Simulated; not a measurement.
# Mo3Ru: what a guessed cell relaxes into

The task: take a trial cell of Mo3Ru to zero force and stress.

Method: DFT PBE, scalar-relativistic, plane waves, PAW.

**1. Starting point**

Symmetry: P-6m2, No. 187, hexagonal system. The conventional cell has a = 2.848 Å, b = 2.848 Å, c = 9.586 Å, α = 90.00°, β = 90.00°, γ = 120.00°. Around Mo (site symmetry -6m2) lie 12 Mo at 2.85 to 2.91 Å. Mo (site symmetry 3m) has 9 Mo at 2.85 to 2.91 Å and 3 Ru at 2.91 Å as nearest neighbours. Ru (site symmetry -6m2) has 6 Ru at 2.85 Å and 6 Mo at 2.91 Å as nearest neighbours.

Structure file:

```cif
data_structure
_symmetry_space_group_name_H-M 'P 1'
_symmetry_Int_Tables_number 1
_cell_length_a 2.8482
_cell_length_b 2.8482
_cell_length_c 9.5856
_cell_angle_alpha 90.000
_cell_angle_beta 90.000
_cell_angle_gamma 120.000
_cell_volume 67.34
loop_
_atom_site_label
_atom_site_type_symbol
_atom_site_fract_x
_atom_site_fract_y
_atom_site_fract_z
_atom_site_occupancy
Mo1 Mo 0.33333 0.66667 0.00000 1
Mo2 Mo 0.66667 0.33333 0.75000 1
Mo3 Mo 0.66667 0.33333 0.25000 1
Ru1 Ru 0.33333 0.66667 0.50000 1
```


**2. The guess as it stands, on a coarse mesh**

input.yaml

```yaml
crystal:
  lattice:
    - [2.84816929, 0.0, 0.0]
    - [-1.42408465, 2.46658696, 0.0]
    - [0.0, 0.0, 9.58556291]
  atoms:
    - { symbol: Mo, position: [0.33333333, 0.66666667, 0.0] }
    - { symbol: Mo, position: [0.66666667, 0.33333333, 0.75] }
    - { symbol: Mo, position: [0.66666667, 0.33333333, 0.25] }
    - { symbol: Ru, position: [0.33333333, 0.66666667, 0.5] }
basis:
  ecutwfc: 420
kpoints:
  mp_grid: { grid: [6, 6, 2] }
hamiltonian:
  xc: pbe
scf:
  occupations: { method: gaussian, width: 0.1 }
  lower_state_search: "off"
output:
  forces: true
  stress: true
  eigenvalues: true
```

Started as:

```sh
dft run input.yaml --threads 1 --pin off --max-ram 2560MiB --backend cpu --events-out ev --progress --plain --runs-dir out
```

Standard output, shortened:

```text
Warning: RAYON_NUM_THREADS=1 ignored (pool sized by the plan → 1); use --threads N
[...]
Pseudopotentials: kind: paw
Pseudopotential: Mo, paw, valence charge 14, recommended cutoff 420 eV (normal), Mo.paw
Pseudopotential: Ru, paw, valence charge 16, recommended cutoff 420 eV (normal), Ru.paw
Functional definition: PBE
[...]
Crystal: 4 atoms, lattice volume = 67.341 Å³
Basis set: ecut = 420 eV, 1317 PW (Γ), exchange–correlation on 40×40×144 points (8 copies of the dense FFT grid, shifted against one another)
Bands: 35, of which v1, the nominal top of the filled ones, is band 29 counted from 1 (28 counted from 0)
Symmetry: 12 space group operations
Space group: P-6m2 (ITA 187), of the structure as read, at distance tolerance 4.1e-5 Å
[...]
SCF converged after 6 iterations
Free energy (F): -20745.180287 eV
[...]
E sigma→0 (E₀):  -20745.162566 eV
Entropy (-TS):   -0.035441 eV (-8.860 meV/atom)
Fermi energy:    18.789927 eV
[...]
--- Forces (eV/Å), atoms counted from 1 ---
  atom   1  Mo    -0.00000000     0.00000000     0.00000000
  atom   2  Mo    -0.00000000     0.00000000    -1.20335389
  atom   3  Mo    -0.00000000     0.00000000     1.20335389
  atom   4  Ru     0.00000000    -0.00000000     0.00000000
[...]
--- Stress (GPa, compression-positive) ---
      -17.869529       0.000000       0.000000
        0.000000     -17.869529       0.000000
        0.000000       0.000000     -19.106972
  P = ⅓ Tr σ = -18.2820 GPa (-182.820 kbar)
--- Band table (eV; the first three rows and the last of 14) ---
[...]
```

Run time: 5.5 s. Hardware: 1 thread of AMD EPYC, shared host; peak memory 0.38 GiB.

Read-out: pressure -18.3 GPa, largest force 1.20 eV/Å, gap on this mesh none (metal). A guess like this is first relaxed loosely on the coarse mesh.

**3. Rough relaxation on the coarse mesh**

input.yaml: that of step 2 with these lines changed.

```diff
@@ -23 +23,6 @@
   eigenvalues: true
+relax:
+  adjacent_minimum: "off"
+  f_tol: 0.04
+  max_steps: 70
+  cell: { stress_tol: 0.4 }
```

Started as:

```sh
dft run input.yaml --threads 1 --pin off --max-ram 2560MiB --backend cpu --events-out ev --progress --plain --runs-dir out
```

Standard output:

```text
Warning: RAYON_NUM_THREADS=1 ignored (pool sized by the plan → 1); use --threads N
Engine: dft, x86_64-unknown-linux-gnu
[... 4 set-up lines as earlier in the session ...]
  parameter kappa = 0.804
  parameter beta = 0.06672455060314922
  exchange = pbe_x(kappa = kappa, mu = beta*pi^2/3)
  correlation = pbe_c(beta = beta)
Crystal: 4 atoms, lattice volume = 67.341 Å³
Basis set: ecut = 420 eV, 1317 PW (Γ), exchange–correlation on 40×40×144 points (8 copies of the dense FFT grid, shifted against one another)
Bands: 35, of which v1, the nominal top of the filled ones, is band 29 counted from 1 (28 counted from 0)
[... 2 set-up lines as earlier in the session ...]
k-points: 14 of 72 (time reversal used)
Non-local potential: Mo, projectors of the file, l = 0: 3, l = 1: 2, l = 2: 2, l = 3: 1
Non-local potential: Ru, projectors of the file, l = 0: 3, l = 1: 2, l = 2: 2, l = 3: 1
PAW form: soft (Blöchl's): semilocal exchange-correlation on the pseudo side does not see the compensation charge
PAW one-centre angular grid: Mo, 590 points (default); XC on 64 Gauss nodes
PAW one-centre angular grid: Ru, 590 points (default); XC on 64 Gauss nodes
Initial density: superposition of atomic densities (neutral atoms: chi_scale 0, normalization atom), corrected by the library's trained network
Initial wavefunctions: pseudopotential atomic-orbital guess
Functional: x = pbe(κ = 0.804, μ = 0.2195149727645171), c = pbe(β = 0.06672455060314922)
SCF iter   1: F=—  HF=-20745.183844 eV  |F-HF|=—  |Δ(HF+E_count)|=         —  Δρ=8.48e-3  dr2=5.76e-2  ethr=1.77e-3  ⟨swp⟩=4.9  Hψ=1589  notcnv=0
preconditioner: auto → Kerker (q_TF=auto, 2.661 Å⁻¹)  [metal: Δε(μ)=0.119 eV  Ē_g=3.680 eV  σ=0.100 eV  W_gap=0.49  n_scr=26 (ndim 8)  ℏωp=23.1 eV  f_vac=0.000  D(μ)=7.12/eV (n_scr^D=78)]
SCF iter   2: F=—  HF=-20745.181600 eV  |F-HF|=—  |Δ(HF+E_count)|=   2.24e-3  Δρ=4.59e-3  dr2=1.67e-2  ethr=9.92e-5  ⟨swp⟩=1.2  Hψ=605  notcnv=0
SCF iter   3: F=—  HF=-20745.180309 eV  |F-HF|=—  |Δ(HF+E_count)|=   1.29e-3  Δρ=7.37e-4  dr2=4.55e-4  ethr=2.88e-5  ⟨swp⟩=2.6  Hψ=662  notcnv=0
SCF iter   4: F=—  HF=-20745.180272 eV  |F-HF|=—  |Δ(HF+E_count)|=   3.69e-5  Δρ=1.44e-4  dr2=1.05e-5  ethr=7.84e-7  ⟨swp⟩=1.9  Hψ=730  notcnv=0
SCF iter   5: F=—  HF=-20745.180287 eV  |F-HF|=—  |Δ(HF+E_count)|=   1.47e-5  Δρ=3.50e-5  dr2=6.86e-7  ethr=1.81e-8  ⟨swp⟩=2.4  Hψ=829  notcnv=0
SCF iter   6: F=-20745.180287 eV  HF=-20745.180287 eV  |F-HF|=1.33e-8  |Δ(HF+E_count)|=   4.30e-8  Δρ=6.83e-6  dr2=3.21e-8  ethr=1.72e-10  ⟨swp⟩=6.1  Hψ=2075  notcnv=0
SCF 1 converged in 6 iterations: F = -20745.180287 eV  dr2 = 3.21e-8
relax step   1: F+E_penalty+E_count = -20745.18028690 eV  Δ(F+E_penalty+E_count) = +0.000e0 eV  max|allowed force component| = 1.203e0 eV/Å  Δτ_max = 0.0000 Å  P = -18.282 GPa  Ω = 67.341 Å³  (6 SCF iters, dr2 threshold 1.00e-7 eV, accepted)
Crystal: 4 atoms, lattice volume = 58.760 Å³
Basis set: ecut = 420 eV, 1165 PW (Γ), exchange–correlation on 40×40×144 points (8 copies of the dense FFT grid, shifted against one another)
Initial density: handed on by an earlier stage of this run
Initial wavefunctions: those handed on with the density
iter 1 solved again at ethr=8.52e-4 eV; its pass at ethr=3.10e-3 eV (dr2=4.94e-1 eV) is discarded
SCF iter   1: F=—  HF=-20745.589106 eV  |F-HF|=—  |Δ(HF+E_count)|=         —  Δρ=1.67e-2  dr2=4.97e-1  ethr=8.52e-4  ⟨swp⟩=1.0  Hψ=2819  notcnv=0
preconditioner: auto → Kerker (q_TF=auto, 2.722 Å⁻¹)  [metal: Δε(μ)=0.049 eV  Ē_g=4.459 eV  σ=0.100 eV  W_gap=0.27  n_scr=12 (ndim 8)  ℏωp=24.7 eV  f_vac=0.000  D(μ)=6.35/eV (n_scr^D=78)]
SCF iter   2: F=—  HF=-20745.573630 eV  |F-HF|=—  |Δ(HF+E_count)|=   1.55e-2  Δρ=9.50e-3  dr2=1.51e-1  ethr=8.52e-4  ⟨swp⟩=1.0  Hψ=490  notcnv=0
SCF iter   3: F=—  HF=-20745.567642 eV  |F-HF|=—  |Δ(HF+E_count)|=   5.99e-3  Δρ=1.31e-3  dr2=3.49e-3  ethr=2.60e-4  ⟨swp⟩=1.3  Hψ=494  notcnv=0
SCF iter   4: F=—  HF=-20745.567419 eV  |F-HF|=—  |Δ(HF+E_count)|=   2.22e-4  Δρ=2.55e-4  dr2=9.70e-5  ethr=6.02e-6  ⟨swp⟩=1.1  Hψ=521  notcnv=0
SCF iter   5: F=—  HF=-20745.567420 eV  |F-HF|=—  |Δ(HF+E_count)|=   5.51e-7  Δρ=6.14e-5  dr2=3.17e-6  ethr=1.67e-7  ⟨swp⟩=2.2  Hψ=700  notcnv=0
SCF iter   6: F=-20745.567419 eV  HF=-20745.567419 eV  |F-HF|=5.61e-8  |Δ(HF+E_count)|=   5.28e-7  Δρ=1.54e-5  dr2=1.28e-7  ethr=6.90e-10  ⟨swp⟩=7.5  Hψ=2151  notcnv=0
SCF 2 converged in 6 iterations: F = -20745.567419 eV  dr2 = 1.28e-7
relax step   2: F+E_penalty+E_count = -20745.56741938 eV  Δ(F+E_penalty+E_count) = -3.871e-1 eV  max|allowed force component| = 3.862e-1 eV/Å  Δτ_max = 0.1306 Å  P = +14.059 GPa  Ω = 58.760 Å³  energy of the carried Pulay correction = +2.339e-3 eV  (6 SCF iters, dr2 threshold 4.00e-7 eV, accepted)
Crystal: 4 atoms, lattice volume = 62.252 Å³
Basis set: ecut = 420 eV, 1219 PW (Γ), exchange–correlation on 40×40×144 points (8 copies of the dense FFT grid, shifted against one another)
iter 1 solved again at ethr=4.33e-5 eV; its pass at ethr=3.10e-3 eV (dr2=2.51e-2 eV) is discarded
SCF iter   1: F=—  HF=-20745.688847 eV  |F-HF|=—  |Δ(HF+E_count)|=         —  Δρ=5.23e-3  dr2=2.56e-2  ethr=4.33e-5  ⟨swp⟩=2.0  Hψ=2441  notcnv=0
preconditioner: auto → Kerker (q_TF=auto, 2.696 Å⁻¹)  [metal: Δε(μ)=0.033 eV  Ē_g=4.127 eV  σ=0.100 eV  W_gap=0.18  n_scr=12 (ndim 8)  ℏωp=24.0 eV  f_vac=0.000  D(μ)=6.13/eV (n_scr^D=66)]
SCF iter   2: F=—  HF=-20745.688300 eV  |F-HF|=—  |Δ(HF+E_count)|=   5.48e-4  Δρ=2.64e-3  dr2=4.72e-3  ethr=4.33e-5  ⟨swp⟩=1.0  Hψ=490  notcnv=0
SCF iter   3: F=—  HF=-20745.688397 eV  |F-HF|=—  |Δ(HF+E_count)|=   9.77e-5  Δρ=4.68e-4  dr2=8.23e-5  ethr=8.14e-6  ⟨swp⟩=1.7  Hψ=503  notcnv=0
SCF iter   4: F=—  HF=-20745.688415 eV  |F-HF|=—  |Δ(HF+E_count)|=   1.78e-5  Δρ=5.93e-5  dr2=5.40e-6  ethr=1.42e-7  ⟨swp⟩=2.4  Hψ=800  notcnv=0
iter 5 did not close the SCF: its close was put off for the readings that it lacked (scf_convergence_deferred on its scf_iter line)
SCF iter   5: F=-20745.688415 eV  HF=-20745.688415 eV  |F-HF|=2.03e-8  |Δ(HF+E_count)|=   4.67e-8  Δρ=1.07e-5  dr2=5.01e-8  ethr=9.31e-9  ⟨swp⟩=1.6  Hψ=534  notcnv=0
SCF iter   6: F=-20745.688415 eV  HF=-20745.688415 eV  |F-HF|=1.53e-8  |Δ(HF+E_count)|=   9.30e-9  Δρ=2.91e-6  dr2=1.80e-8  ethr=8.64e-11  ⟨swp⟩=2.7  Hψ=1693  notcnv=0
SCF 3 converged in 6 iterations: F = -20745.688415 eV  dr2 = 1.80e-8
relax step   3: F+E_penalty+E_count = -20745.68841519 eV  Δ(F+E_penalty+E_count) = -1.210e-1 eV  max|allowed force component| = 1.726e-1 eV/Å  Δτ_max = 0.0270 Å  P = -2.333 GPa  Ω = 62.252 Å³  energy of the carried Pulay correction = +1.350e-3 eV  (6 SCF iters, dr2 threshold 4.00e-7 eV, accepted)
Crystal: 4 atoms, lattice volume = 61.710 Å³
Basis set: ecut = 420 eV, 1195 PW (Γ), exchange–correlation on 40×40×144 points (8 copies of the dense FFT grid, shifted against one another)
iter 1 solved again at ethr=1.58e-5 eV; its pass at ethr=3.10e-3 eV (dr2=9.15e-3 eV) is discarded
SCF iter   1: F=—  HF=-20745.695529 eV  |F-HF|=—  |Δ(HF+E_count)|=         —  Δρ=1.78e-3  dr2=9.08e-3  ethr=1.58e-5  ⟨swp⟩=2.7  Hψ=2229  notcnv=0
preconditioner: auto → Kerker (q_TF=auto, 2.700 Å⁻¹)  [metal: Δε(μ)=0.063 eV  Ē_g=4.176 eV  σ=0.100 eV  W_gap=0.33  n_scr=12 (ndim 8)  ℏωp=24.1 eV  f_vac=0.000  D(μ)=5.93/eV (n_scr^D=66)]
SCF iter   2: F=—  HF=-20745.695303 eV  |F-HF|=—  |Δ(HF+E_count)|=   2.26e-4  Δρ=9.12e-4  dr2=2.48e-3  ethr=1.57e-5  ⟨swp⟩=1.0  Hψ=490  notcnv=0
SCF iter   3: F=—  HF=-20745.695216 eV  |F-HF|=—  |Δ(HF+E_count)|=   8.65e-5  Δρ=1.39e-4  dr2=4.99e-5  ethr=4.28e-6  ⟨swp⟩=1.0  Hψ=490  notcnv=0
SCF iter   4: F=—  HF=-20745.695220 eV  |F-HF|=—  |Δ(HF+E_count)|=   3.80e-6  Δρ=2.34e-5  dr2=5.16e-7  ethr=8.60e-8  ⟨swp⟩=1.4  Hψ=497  notcnv=0
iter 5 did not close the SCF: its close was put off for the readings that it lacked (scf_convergence_deferred on its scf_iter line)
SCF iter   5: F=-20745.695220 eV  HF=-20745.695220 eV  |F-HF|=3.27e-8  |Δ(HF+E_count)|=   3.42e-8  Δρ=6.00e-6  dr2=4.03e-8  ethr=8.90e-10  ⟨swp⟩=2.0  Hψ=852  notcnv=0
SCF iter   6: F=-20745.695220 eV  HF=-20745.695220 eV  |F-HF|=4.62e-10  |Δ(HF+E_count)|=   3.17e-9  Δρ=1.58e-6  dr2=1.30e-9  ethr=6.95e-11  ⟨swp⟩=2.6  Hψ=1527  notcnv=0
SCF 4 converged in 6 iterations: F = -20745.695220 eV  dr2 = 1.30e-9
relax step   4: F+E_penalty+E_count = -20745.69522008 eV  Δ(F+E_penalty+E_count) = -6.805e-3 eV  max|allowed force component| = 1.766e-2 eV/Å  Δτ_max = 0.0110 Å  P = -0.056 GPa  Ω = 61.710 Å³  energy of the carried Pulay correction = +1.500e-3 eV  (6 SCF iters, dr2 threshold 4.00e-7 eV, accepted)
Crystal: 4 atoms, lattice volume = 61.682 Å³
iter 1 solved again at ethr=6.07e-7 eV; its pass at ethr=3.10e-3 eV (dr2=3.52e-4 eV) is discarded
SCF iter   1: F=—  HF=-20745.695406 eV  |F-HF|=—  |Δ(HF+E_count)|=         —  Δρ=3.67e-4  dr2=3.39e-4  ethr=6.07e-7  ⟨swp⟩=2.0  Hψ=2149  notcnv=0
preconditioner: auto → Kerker (q_TF=auto, 2.700 Å⁻¹)  [metal: Δε(μ)=0.068 eV  Ē_g=4.178 eV  σ=0.100 eV  W_gap=0.36  n_scr=12 (ndim 8)  ℏωp=24.1 eV  f_vac=0.000  D(μ)=5.82/eV (n_scr^D=66)]
SCF iter   2: F=—  HF=-20745.695401 eV  |F-HF|=—  |Δ(HF+E_count)|=   5.67e-6  Δρ=1.76e-4  dr2=8.44e-5  ethr=5.84e-7  ⟨swp⟩=1.0  Hψ=490  notcnv=0
SCF iter   3: F=—  HF=-20745.695397 eV  |F-HF|=—  |Δ(HF+E_count)|=   3.89e-6  Δρ=3.10e-5  dr2=2.43e-6  ethr=1.45e-7  ⟨swp⟩=1.0  Hψ=490  notcnv=0
iter 4 did not close the SCF: its close was put off for the readings that it lacked (scf_convergence_deferred on its scf_iter line)
SCF iter   4: F=-20745.695396 eV  HF=-20745.695396 eV  |F-HF|=2.91e-8  |Δ(HF+E_count)|=   2.18e-7  Δρ=8.95e-6  dr2=4.04e-8  ethr=4.19e-9  ⟨swp⟩=2.0  Hψ=664  notcnv=0
iter 5 did not close the SCF: its close was put off for the readings that it lacked (scf_convergence_deferred on its scf_iter line)
SCF iter   5: F=-20745.695396 eV  HF=-20745.695396 eV  |F-HF|=2.65e-9  |Δ(HF+E_count)|=   6.68e-9  Δρ=2.14e-6  dr2=3.78e-9  ethr=6.97e-11  ⟨swp⟩=2.0  Hψ=868  notcnv=0
SCF iter   6: F=-20745.695396 eV  HF=-20745.695396 eV  |F-HF|=8.22e-10  |Δ(HF+E_count)|=    0.00e0  Δρ=6.48e-7  dr2=8.85e-10  ethr=6.51e-12  ⟨swp⟩=1.7  Hψ=1104  notcnv=0
SCF 5 converged in 6 iterations: F = -20745.695396 eV  dr2 = 8.85e-10
relax step   5: F+E_penalty+E_count = -20745.69539642 eV  Δ(F+E_penalty+E_count) = -1.763e-4 eV  max|allowed force component| = 1.016e-3 eV/Å  Δτ_max = 0.0013 Å  P = +0.067 GPa  Ω = 61.682 Å³  energy of the carried Pulay correction = +1.508e-3 eV  (6 SCF iters, dr2 threshold 4.00e-7 eV, accepted)
Basis set: ecut = 420 eV, 1195 PW (Γ), exchange–correlation on 40×40×128 points (8 copies of the dense FFT grid, shifted against one another)
Initial wavefunctions: pseudopotential atomic-orbital guess (no wavefunctions were taken with the density)
iter 1 solved again at ethr=6.05e-8 eV; its pass at ethr=3.10e-3 eV (dr2=3.51e-5 eV) is discarded
SCF iter   1: F=—  HF=-20745.693590 eV  |F-HF|=—  |Δ(HF+E_count)|=         —  Δρ=2.17e-4  dr2=4.27e-6  ethr=6.05e-8  ⟨swp⟩=3.0  Hψ=3035  notcnv=0
preconditioner: auto → Kerker (q_TF=auto, 2.700 Å⁻¹)  [metal: Δε(μ)=0.068 eV  Ē_g=4.178 eV  σ=0.100 eV  W_gap=0.36  n_scr=12 (ndim 8)  ℏωp=24.1 eV  f_vac=0.000  D(μ)=5.85/eV (n_scr^D=66)]
SCF iter   2: F=—  HF=-20745.693627 eV  |F-HF|=—  |Δ(HF+E_count)|=   3.70e-5  Δρ=1.14e-4  dr2=1.15e-6  ethr=7.36e-9  ⟨swp⟩=1.0  Hψ=490  notcnv=0
SCF iter   3: F=—  HF=-20745.693628 eV  |F-HF|=—  |Δ(HF+E_count)|=   6.22e-7  Δρ=6.65e-6  dr2=8.08e-9  ethr=1.98e-9  ⟨swp⟩=2.0  Hψ=854  notcnv=0
iter 4 did not close the SCF: its close was put off for the readings that it lacked (scf_convergence_deferred on its scf_iter line)
SCF iter   4: F=-20745.693628 eV  HF=-20745.693628 eV  |F-HF|=5.46e-11  |Δ(HF+E_count)|=   5.65e-9  Δρ=1.10e-6  dr2=3.35e-10  ethr=1.39e-11  ⟨swp⟩=2.0  Hψ=665  notcnv=0
iter 5 did not close the SCF: its close was put off for the readings that it lacked (scf_convergence_deferred on its scf_iter line)
SCF iter   5: F=-20745.693628 eV  HF=-20745.693628 eV  |F-HF|=7.28e-12  |Δ(HF+E_count)|=  9.09e-11  Δρ=2.47e-7  dr2=2.30e-11  ethr=1.00e-12  ⟨swp⟩=1.9  Hψ=503  notcnv=0
SCF iter   6: F=-20745.693628 eV  HF=-20745.693628 eV  |F-HF|=3.64e-12  |Δ(HF+E_count)|=  3.64e-12  Δρ=2.89e-8  dr2=3.26e-13  ethr=1.00e-12  ⟨swp⟩=1.9  Hψ=1128  notcnv=0
SCF 6 converged in 6 iterations: F = -20745.693628 eV  dr2 = 3.26e-13
relax step   6: F+E_penalty+E_count = -20745.69362754 eV  Δ(F+E_penalty+E_count) = +1.769e-3 eV  max|allowed force component| = 1.336e-3 eV/Å  Δτ_max = 0.0000 Å  P = +0.082 GPa  Ω = 61.682 Å³  stress off target by 1.37e-1 GPa  SCF on the basis re-selected at this cell (its energy is not comparable with the rows above)  (6 SCF iters)
basis re-selected at this cell: Δ(F+E_penalty+E_count) = +1.769e-3 eV, ΔP = +0.015 GPa vs the last step (what re-selecting the basis moved, of the pressure what is left beyond the Pulay correction that the steps carried, after the strain that the cell walked since its last selection, with what the two solves' SCF thresholds leave and, on support functions, any second-order correction that the steps lacked; it is no measure of the basis error at this ecutwfc). The dense FFT grid was sized anew with the basis: this SCF ran on 20×20×64 points, the steps before it on 20×20×72, so part of this shift can come from that change (see relax.cell in the input reference). This SCF's stress stands 1.37e-1 GPa from its target on what of the cell is left free (relax.cell.stress_tol is 4.00e-1 GPa) and its largest allowed force component is 1.34e-3 eV/Å (relax.f_tol is 4.00e-2 eV/Å): within both
SCF converged after 6 iterations
Free energy (F): -20745.693628 eV
Harris-Foulkes:  -20745.693628 eV  (|F-HF|=3.64e-12)
Internal energy: -20745.664376 eV  (E = F + TS)
E sigma→0 (E₀):  -20745.679002 eV
Entropy (-TS):   -0.029252 eV (-7.313 meV/atom)
Fermi energy:    20.919931 eV
--- Per-component energies (eV) ---
  E_band       = -246.909948
  E_kinetic    = 1837.617425
  E_local      = -3926.141721  (includes V_loc(G=0)·N_el)
  E_nonlocal   = 772.529145
  E_hartree    = 1324.445147
  E_xc         = -740.600520
  E_vxc        = -925.706285  (∫ρ·V_xc dr)
  E_paw        = -13064.887785  (= ΣΔE_a)
  E_vpaw       = -654.098724  (= ΣTr[D̂ρ^β])
  E_aug_tail   = -0.000054  (compensation charges beyond the density's cutoff)
  E_ewald      = -6948.626013
  E_smearing   = -0.029252  (= −TS)
  E_closure    = 0.000000  (closes the sum)
  Σ components = -20745.693628   (vs F -20745.693628, Δ=0.00e0)
--- Forces (eV/Å), atoms counted from 1 ---
  atom   1  Mo     0.00000000     0.00000000    -0.00000000
  atom   2  Mo     0.00000000     0.00000000     0.00133613
  atom   3  Mo     0.00000000     0.00000000    -0.00133613
  atom   4  Ru     0.00000000    -0.00000000     0.00000000
  max |Σ_I F_I| component: 3.01e-17 eV/Å
--- Stress (GPa, compression-positive) ---
        0.137368       0.000000      -0.000000
        0.000000       0.137368       0.000000
       -0.000000       0.000000      -0.028331
  P = ⅓ Tr σ = 0.0821 GPa (0.821 kbar)
--- Band table (eV; the first three rows and the last of 14) ---
  k-point 0: bands = ["-51.6886", "-39.9976", "-39.9676", "-39.8616", "-21.7132", "-21.3709", "-21.3709", "-14.3761", "-14.0577", "-13.6179", "-13.4186", "-13.4186", "-13.4050", "-13.4050", "-13.2957", "-13.2957", "13.8091", "15.5093", "15.6731", "15.9360", "18.8494", "18.8494", "18.8931", "19.2411", "19.3962", "19.5835", "19.5835", "20.1609", "20.1609", "20.5803", "20.5803", "21.1290", "21.1290", "22.1114", "22.9976"]
  k-point 1: bands = ["-51.6886", "-39.9989", "-39.9660", "-39.8620", "-21.7131", "-21.3710", "-21.3710", "-14.3974", "-14.0173", "-13.6372", "-13.4193", "-13.4193", "-13.4042", "-13.4042", "-13.2958", "-13.2958", "14.2521", "14.5963", "15.7154", "16.1690", "18.8452", "18.8452", "19.1276", "19.1344", "19.5668", "19.5668", "20.2500", "20.2500", "20.3502", "20.4281", "20.4281", "21.0216", "21.3437", "21.3437", "22.6394"]
  k-point 2: bands = ["-51.6691", "-39.9458", "-39.9209", "-39.8210", "-21.6901", "-21.5208", "-21.4064", "-14.3003", "-14.0313", "-13.7408", "-13.7245", "-13.5819", "-13.5811", "-13.4958", "-13.4757", "-13.3585", "14.7547", "16.2693", "16.4750", "16.6503", "18.1319", "18.3023", "18.5224", "19.3397", "19.4188", "19.5357", "19.8027", "19.8278", "19.8888", "20.5515", "20.9767", "21.0450", "21.1635", "21.4434", "22.8666"]
  k-point 13: bands = ["-51.6004", "-39.7543", "-39.7541", "-39.6830", "-21.7865", "-21.7780", "-21.6091", "-14.3163", "-14.2969", "-14.2376", "-14.2323", "-14.2296", "-14.0739", "-13.8286", "-13.7394", "-13.7029", "16.6611", "17.2736", "17.3095", "17.5231", "17.5496", "18.0366", "18.0660", "18.6936", "19.1062", "19.4571", "19.5157", "19.5160", "20.7701", "20.9882", "22.2979", "22.3566", "22.8837", "23.7270", "23.8513"]
--- Relaxed structure (5 steps of the walk, 5 accepted, 1 SCFs on fresh bases) ---
  F+E_penalty+E_count = -20745.69362754 eV   max|allowed force component| = 1.336e-3 eV/Å   (the final SCF, on the basis selected at the relaxed cell)
  cell:  # Å, volume = 61.6816 Å³
    - [2.774302395034525, 2.811883884994227e-9, 0.0]
    - [-1.3871511999524253, 2.402616350473968, 0.0]
    - [0.0, 0.0, 9.253743635720214]
  atoms:
    - { symbol: Mo, position: [0.3333333333333333, 0.6666666666666667, -9.048626002793652e-20] }
    - { symbol: Mo, position: [0.6666666666666667, 0.3333333333333333, 0.7379050677131402] }
    - { symbol: Mo, position: [0.6666666666666667, 0.3333333333333333, 0.26209493228686] }
    - { symbol: Ru, position: [0.3333333333333333, 0.6666666666666667, 0.5000000000000001] }
```

Wall time 39 s (1 thread of AMD EPYC, shared host); peak memory 0.39 GiB.

Relaxation path:

```
step  energy from step 1 (eV/cell)  largest force component (eV/Å)  pressure (GPa)  volume (Å³)
   1                        0.0000                          1.2034          -18.28        67.34
   2                       -0.3871                          0.3862           14.06        58.76
   3                       -0.5081                          0.1726           -2.33        62.25
   4                       -0.5149                          0.0177           -0.06        61.71
   5                       -0.5151                          0.0010            0.07        61.68
   6                       -0.5133                          0.0013            0.08        61.68
```

Step 1 is the start. Step 6 repeats the geometry before it on a plane-wave basis chosen anew for that cell, so its energy need not be comparable with the rows above.

|  | before | after | change |
| --- | --- | --- | --- |
| a (Å) | 2.848 | 2.774 | -2.6 % |
| b (Å) | 2.848 | 2.774 | -2.6 % |
| c (Å) | 9.586 | 9.254 | -3.5 % |
| volume (Å³/atom) | 16.84 | 15.42 | -8.4 % |
| shortest distance (Å) | 2.848 | 2.723 | -4.4 % |
| space group (0.01 Å) | P-6m2 | P-6m2 | same |

Forces and stress were held to the start's 12 operations: a distortion of lower symmetry was not tested.

(Continued in part 2 of 2.)
